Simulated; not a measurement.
Task: an atomisation energy of AlH5SSi, SMILES [AlH2][SiH2]S, with the Python package of the program (0.2.0). Give the script and its output. Settings (for the species named): B3LYP, 6-31G* basis, multiplicity 1.

Contents of `alh5ssi.xyz`:
```text
8

Al   -1.12430    0.86920   -0.94930
Si    0.62100   -0.04040    0.23510
S    -0.04150   -1.88580    1.10680
H    -1.76580    0.12090   -2.17250
H    -1.72180    2.35080   -0.57640
H     1.05550    0.90520    1.29170
H     1.77230   -0.28940   -0.67750
H     1.29680   -2.08760    1.68640
```

Script `run_tae.py`:
```python
"""Atomisation energy of AlH5SSi at the given geometry."""

from collections import Counter

import dft


def energy(molecule, charge=0, unpaired=0):
    calc = (
        molecule.calculation()
        .basis(gaussian="6-31G*")
        .functional("b3lyp")
    )
    if charge:
        calc = calc.charge(charge)
    if unpaired:
        calc = calc.spin("collinear", total=unpaired)
    report = calc.run(threads=1, pin="off").report
    if report["published_state_doubts"]:
        print("  doubts:", report["published_state_doubts"])
    return report["free_energy_ev"]

system = dft.Crystal.molecule_from_extxyz("alh5ssi.xyz")

# unpaired electrons of the ground-state atoms
unpaired = {"Al": 1, "Si": 2, "S": 2, "H": 1}
counts = Counter(site.symbol for site in system.cartesian_sites)
atom_energy = {s: energy(dft.Crystal.molecule().atom(s, (0, 0, 0)), 0, unpaired[s]) for s in counts}
whole = energy(system, 0, 0)
for s, e in atom_energy.items():
    print(f"{s:2s} x{counts[s]}  {e:14.5f} eV")
print(f"AlH5SSi: {whole:.5f} eV")
split = sum(counts[s] * e for s, e in atom_energy.items()) - whole
print(f"atomisation energy (no zero-point term): {96.485332 * split:.1f} kJ/mol, {split / sum(counts.values()):.3f} eV an atom")
```

`python run_tae.py` gives:
```text
Al x1     -6595.17567 eV
Si x1     -7874.20605 eV
S  x1    -10832.98872 eV
H  x5       -13.61312 eV
AlH5SSi: -25391.27876 eV
atomisation energy (no zero-point term): 2011.0 kJ/mol, 2.605 eV an atom
```

2011.0 kJ/mol from the electronic energies, without the zero-point term.

Notes:
- Total energies depend on the basis set; only differences at equal settings carry meaning.
- The geometry is a force-field or estimated start, not a minimum of this method, and the basis set is short of its limit. All parts are taken at fixed geometry, without zero-point energy.
- b3lyp holds the VWN-RPA fit, as in Gaussian; the form of ORCA and Turbomole is b3lyp5.
- Hardware and time: 3.4 s on 1 thread of Arm Neoverse V2 (shared host), peak memory 0.18 GiB.

(Lines on the test bed's own set-up are left out of the output.)
